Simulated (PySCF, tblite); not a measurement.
# C₃H₆Cl₂F₂Ga−: geometry, infrared bands and NMR shifts

What infrared bands and NMR shifts should C₃H₆Cl₂F₂Ga− (`C[C@@H]([GaH2-][Cl])C(F)(F)Cl`) show?

Computed with tblite 0.8.0 and PySCF 2.14.0, with density-fitted response routines of our own, on a single molecule in the gas phase. Atoms count from 0, in the outputs and in this text.

**1. The starting structure**

14 atoms, charge -1, multiplicity 1; geometry from: force field or distance geometry start.

Bonds of the start (Å): C0–C1 1.53, C1–Ga2 1.98, Ga2–Cl3 2.21, C1–C4 1.49, C4–F5 1.38, C4–F6 1.37, C4–Cl7 1.78, C0–H8 1.11, C0–H9 1.12, C0–H10 1.12, C1–H11 1.13, Ga2–H12 1.59, Ga2–H13 1.61.

**2. Optimising the geometry with GFN2-xTB**

Job settings and geometry (Å):

```
{"job": {"kind": "relax", "xc": "GFN2-xTB", "basis": "xTB"}, "charge": -1, "multiplicity": 1}
C     -0.163300    -1.498900     0.473200
C     -0.162200     0.020700     0.344600
Ga     1.537100     0.646000    -0.457300
Cl     2.404100     2.303100     0.721800
C     -1.410100     0.546600    -0.282400
F     -1.602300     0.060800    -1.562300
F     -2.484600     0.154000     0.478300
Cl    -1.394400     2.328600    -0.353400
H     -1.140900    -1.870200     0.847100
H      0.611800    -1.759200     1.233600
H      0.096300    -1.977200    -0.511300
H     -0.181700     0.385300     1.409900
H      2.584700    -0.549500    -0.416500
H      1.304800     1.209600    -1.947500
```

Command:

```console
> OMP_NUM_THREADS=1 python probes_run.py task.json out
```

The driver reads the jobs from task.json and runs them one after another.

The log of the run:

```text
step      E/eV     max force
  0    -804.84980    1.482
  1    -804.96245    1.007
  2    -805.05826    0.598
  3    -805.08071    0.401
  4    -805.09943    0.272
  5    -805.10954    0.388
  6    -805.12750    0.533
  7    -805.14526    0.537
  8    -805.16425    0.403
  9    -805.17816    0.268
 10    -805.18806    0.261
 11    -805.19679    0.305
 12    -805.20705    0.298
 13    -805.21723    0.302
 14    -805.22678    0.307
 15    -805.23649    0.285
 16    -805.24572    0.310
 17    -805.25294    0.228
 18    -805.25855    0.216
 19    -805.26268    0.169
 20    -805.26562    0.142
 21    -805.26754    0.116
 22    -805.26861    0.079
 23    -805.26946    0.084
 24    -805.27035    0.087
 25    -805.27115    0.070
 26    -805.27177    0.066
 27    -805.27231    0.068
 28    -805.27296    0.080
 29    -805.27379    0.082
 30    -805.27464    0.079
 31    -805.27535    0.076
 32    -805.27592    0.074
 33    -805.27647    0.070
 34    -805.27706    0.083
 35    -805.27757    0.058
 36    -805.27793    0.050
 37    -805.27820    0.041
 38    -805.27848    0.065
 39    -805.27879    0.063
 40    -805.27907    0.042
 41    -805.27927    0.034
 42    -805.27942    0.040
 43    -805.27957    0.050
 44    -805.27973    0.041
 45    -805.27987    0.035
 46    -805.27999    0.023
 47    -805.28007    0.026
 48    -805.28015    0.027
 49    -805.28021    0.023
 50    -805.28025    0.014
 51    -805.28028    0.013
 52    -805.28030    0.016
 53    -805.28033    0.017
 54    -805.28036    0.015
 55    -805.28039    0.017
 56    -805.28043    0.019
 57    -805.28049    0.028
 58    -805.28055    0.026
 59    -805.28062    0.020
 60    -805.28069    0.023
 61    -805.28077    0.024
 62    -805.28087    0.030
 63    -805.28095    0.023
 64    -805.28100    0.020
 65    -805.28104    0.013
 66    -805.28107    0.019
 67    -805.28110    0.016
 68    -805.28114    0.017
 69    -805.28118    0.016
 70    -805.28121    0.013
 71    -805.28123    0.009
```

Step by step: (not every step is listed)

| step | energy from step 0 (eV) | largest force (eV/Å) |
| --- | --- | --- |
| 0 | 0.0000 | 1.4824 |
| 1 | -0.1127 | 1.0074 |
| 2 | -0.2085 | 0.5983 |
| 3 | -0.2309 | 0.4008 |
| 4 | -0.2496 | 0.2721 |
| 5 | -0.2597 | 0.3879 |
| 6 | -0.2777 | 0.5334 |
| 7 | -0.2955 | 0.5373 |
| 8 | -0.3145 | 0.4030 |
| 13 | -0.3674 | 0.3025 |
| 18 | -0.4088 | 0.2157 |
| 23 | -0.4197 | 0.0842 |
| 28 | -0.4232 | 0.0800 |
| 33 | -0.4267 | 0.0698 |
| 38 | -0.4287 | 0.0653 |
| 43 | -0.4298 | 0.0500 |
| 48 | -0.4304 | 0.0270 |
| 53 | -0.4305 | 0.0172 |
| 58 | -0.4307 | 0.0262 |
| 63 | -0.4312 | 0.0232 |
| 66 | -0.4313 | 0.0186 |
| 67 | -0.4313 | 0.0155 |
| 68 | -0.4313 | 0.0171 |
| 69 | -0.4314 | 0.0159 |
| 70 | -0.4314 | 0.0132 |
| 71 | -0.4314 | 0.0095 |

Close pairs (by a distance rule), those that changed most:

| bond | before (Å) | after (Å) | change (Å) |
| --- | --- | --- | --- |
| C1–Ga2 | 1.980 | 2.086 | +0.106 |
| Ga2–Cl3 | 2.211 | 2.134 | -0.077 |
| Ga2–H13 | 1.610 | 1.558 | -0.052 |
| C0–H10 | 1.125 | 1.090 | -0.035 |
| C4–F5 | 1.382 | 1.355 | -0.027 |
| C0–H9 | 1.117 | 1.090 | -0.027 |
| C1–H11 | 1.126 | 1.101 | -0.025 |
| C0–H8 | 1.111 | 1.094 | -0.016 |

The next job starts from the end point, and lists it.

**3. Infrared spectrum with GFN2-xTB**

Job settings and geometry (Å):

```
{"job": {"kind": "ir", "xc": "GFN2-xTB", "basis": "xTB"}, "charge": -1, "multiplicity": 1}
C     -0.224180    -1.572352     0.583481
C     -0.143427    -0.047274     0.536733
Ga     1.451725     0.780780    -0.522625
Cl     2.313618     2.326941     0.668900
C     -1.251088     0.504625    -0.273284
F     -1.253246     0.029216    -1.542499
F     -2.526634     0.232726     0.171298
Cl    -1.098104     2.265942    -0.372530
H     -1.150608    -1.919265     1.051571
H      0.624295    -1.954751     1.150783
H     -0.167127    -1.979690    -0.426306
H     -0.283951     0.348416     1.554984
H      2.537240    -0.357362    -0.653512
H      1.170810     1.341576    -1.949159
```

The log of the run:

```text
mode    cm-1     km/mol
  1      47.5      0.20
  2      71.6      1.03
  3      97.4      0.20
  4     123.0      6.85
  5     160.8      2.14
  6     181.9      0.26
  7     206.3      2.55
  8     255.6     15.35
  9     330.7     18.69
 10     336.4     52.20
 11     355.9      5.67
 12     407.6      6.87
 13     471.5    146.36
 14     500.6      4.86
 15     536.8     64.77
 16     558.1     13.73
 17     666.9    472.93
 18     717.7     37.17
 19     827.0    335.82
 20     852.5    215.13
 21     906.0    210.62
 22     973.5     40.43
 23    1000.8    111.64
 24    1106.1     25.95
 25    1154.8     91.40
 26    1178.8     35.61
 27    1309.3     10.00
 28    1402.1      0.77
 29    1498.4      0.95
 30    1501.9      0.92
 31    1586.3    340.31
 32    1650.7    395.40
 33    2860.1     61.74
 34    2937.3     91.17
 35    2995.1     37.70
 36    3001.9     20.12
```

The strongest bands and the atoms that carry them (share of the mass-weighted mode):

| cm⁻¹ | km/mol | atoms |
| --- | --- | --- |
| 472 | 146.4 | H12 51 %, H13 35 % |
| 667 | 472.9 | H12 46 %, H13 43 % |
| 827 | 335.8 | H13 60 %, H12 37 % |
| 852 | 215.1 | C4 64 %, F6 18 % |
| 906 | 210.6 | C4 58 %, F5 20 %, H11 12 % |
| 1001 | 111.6 | H9 30 %, C4 21 %, C0 19 % |
| 1586 | 340.3 | H12 97 % |
| 1651 | 395.4 | H13 97 % |

**4. NMR shieldings: PBE0/pcSseg-1**

Same as in step 3 but for these lines:

```diff
@@ -1,2 +1,2 @@
-{"job": {"kind": "ir", "xc": "GFN2-xTB", "basis": "xTB"}, "charge": -1, "multiplicity": 1}
+{"job": {"kind": "nmr", "xc": "PBE0", "basis": "pcSseg-1"}, "charge": -1, "multiplicity": 1}
 C     -0.224180    -1.572352     0.583481
```

Method: GIAO PBE0/pcSseg-1 NMR shielding, non-relativistic, gas phase.

The log of the run:

```text
coarse grid: 61024 points
cycle   1  E = -3161.6361855365  dE =  3.198e-01  |g| = 1.222e+00  |ddm| = 3.453e+00
cycle   2  E = -3161.4911074273  dE =  1.451e-01  |g| = 1.578e+00  |ddm| = 1.533e+00
cycle   3  E = -3161.8215245149  dE = -3.304e-01  |g| = 1.509e-01  |ddm| = 9.286e-01
cycle   4  E = -3161.8253926054  dE = -3.868e-03  |g| = 6.786e-02  |ddm| = 1.792e-01
cycle   5  E = -3161.8261504319  dE = -7.578e-04  |g| = 1.383e-02  |ddm| = 5.675e-02
cycle   6  E = -3161.8261891077  dE = -3.868e-05  |g| = 2.311e-03  |ddm| = 1.662e-02
cycle   7  E = -3161.8261901157  dE = -1.008e-06  |g| = 3.349e-04  |ddm| = 2.568e-03
final grid: 125848 points
cycle   8  E = -3161.8261926397  dE = -6.498e-08  |g| = 3.117e-04  |ddm| = 1.678e-03
cycle   9  E = -3161.8261926321  dE =  7.599e-09  |g| = 3.808e-04  |ddm| = 7.025e-04
cycle  10  E = -3161.8261926628  dE = -3.062e-08  |g| = 4.244e-05  |ddm| = 3.422e-04
cycle  11  E = -3161.8261926631  dE = -3.238e-10  |g| = 8.503e-06  |ddm| = 4.137e-05
converged SCF energy = -3161.8261926631

GIAO shielding tensors (ppm)
atom      isotropic    diamagn.    paramagn.     s11        s22        s33       span
  0 C      171.936     244.126     -72.191    160.263    168.837    186.707     26.444
  1 C      141.972     250.403    -108.431    126.949    145.958    153.008     26.059
  2 Ga    1453.585    2633.935   -1180.351   1399.425   1448.537   1512.793    113.368
  3 Cl    1059.523    1149.105     -89.582   1011.091   1032.642   1134.837    123.746
  4 C       38.231     241.054    -202.823     17.922     35.093     61.679     43.758
  5 F      247.043     475.196    -228.153    143.647    285.119    312.362    168.716
  6 F      226.881     474.656    -247.774    114.652    251.141    314.852    200.200
  7 Cl     564.696    1146.583    -581.886    302.551    423.678    967.859    665.308
  8 H       30.534      28.819       1.715     24.983     28.668     37.951     12.967
  9 H       30.623      29.235       1.388     25.323     29.192     37.353     12.030
 10 H       30.523      29.404       1.119     26.437     29.227     35.905      9.468
 11 H       30.196      31.074      -0.878     27.299     30.772     32.518      5.219
 12 H       27.667      28.380      -0.713     20.782     23.580     38.637     17.855
 13 H       27.232      28.253      -1.021     21.053     23.928     36.715     15.662
```

Wall time 98 s (1 thread of Intel Xeon at 2.50GHz, shared host); peak memory 0.85 GiB.

The references, computed at this level on geometries of the same kind, shield at (ppm): 1H TMS 31.72, 13C TMS 186.9, 19F CFCl3 170.9, 35Cl HCl 950. Their shielding less the atom's gives the shift. The references are single molecules in the gas phase, so shifts against H2O, NH3, PH3, H3PO4 or CFCl3 are not on the usual liquid scales and can be off by tens of ppm. Atoms listed in one row are averaged.

| atoms | environment | σ (ppm) | δ (ppm) |
| --- | --- | --- | --- |
| C4 | fully substituted sp3 carbon bonded to Cl and 2 F | 38.2 | 148.7 |
| C1 | sp3 CH bonded to Ga | 142.0 | 45.0 |
| C0 | methyl carbon | 171.9 | 15.0 |
| H13 | hydrogen on a Ga bonded to C, Cl | 27.23 | 4.48 |
| H12 | hydrogen on a Ga bonded to C, Cl | 27.67 | 4.05 |
| H11 | hydrogen on an sp3 CH bonded to Ga | 30.20 | 1.52 |
| H8, H9, H10 | hydrogen on a methyl carbon | 30.56 | 1.16 |
| Ga2 | Ga bonded to C, Cl, 2 H | 1454 | – |
| Cl7 | chlorine bonded to C | 565 | 385 |
| Cl3 | chlorine bonded to Ga | 1060 | -110 |
| F6 | fluorine of a CF2 group | 226.9 | -55.9 |
| F5 | fluorine of a CF2 group | 247.0 | -76.1 |

The run also stored atomic charges by several schemes (e):

| atoms | Mulliken | IAO | Hirshfeld | ESP fit |
| --- | --- | --- | --- | --- |
| C0 | -0.21 | -0.40 | -0.14 | -0.35 |
| C1 | -0.60 | -0.42 | -0.18 | 0.00 |
| Ga2 | 0.63 | 0.29 | 0.14 | 0.50 |
| Cl3 | -0.56 | -0.46 | -0.37 | -0.50 |
| C4 | 0.49 | 0.55 | 0.19 | -0.07 |
| F5 | -0.27 | -0.28 | -0.09 | -0.08 |
| F6 | -0.31 | -0.32 | -0.14 | -0.12 |
| Cl7 | -0.11 | -0.06 | -0.06 | -0.09 |

Mayer bond orders: C0–C1 1.02, C1–Ga2 0.56, Ga2–Cl3 0.70, C1–C4 1.02, C4–F5 0.94, C4–F6 0.93, C4–Cl7 1.02.

**5. What came out**

| quantity | value |
| --- | --- |
| strongest single infrared mode (GFN2-xTB) | 667 cm⁻¹, 473 km/mol |
| zero-point energy (GFN2-xTB) | 49.7 kcal/mol |
| 13C shifts against TMS (PBE0/pcSseg-1) | 148.7, 45.0, 15.0 ppm |
| 1H shifts against TMS (PBE0/pcSseg-1, means over atoms taken as alike) | 4.48, 4.05, 1.52, 1.16 ppm |
| 35Cl shifts against HCl (PBE0/pcSseg-1) | 385, -110 ppm |
| 19F shifts against CFCl3 (PBE0/pcSseg-1) | -55.9, -76.1 ppm |
| shieldings of Ga (PBE0/pcSseg-1) | Ga2 1453.6 ppm |

In words: Over 71 steps the energy fell by 0.431 eV; of the close pairs, C1–Ga2 changed most, 1.980 to 2.086 Å. All 36 modes are real, so the xTB geometry is a minimum. The strongest single mode, at 667 cm⁻¹, moves mainly H12 and H13. Unscaled tight-binding wavenumbers are off by several per cent, some by more. Its intensities can rank the bands wrongly. At PBE0/pcSseg-1: Shielding is most anisotropic at Cl7 (span 665 ppm, paramagnetic term -582 ppm). Spin-orbit coupling is left out, which matters for shieldings and couplings at and beside the heavy atoms.
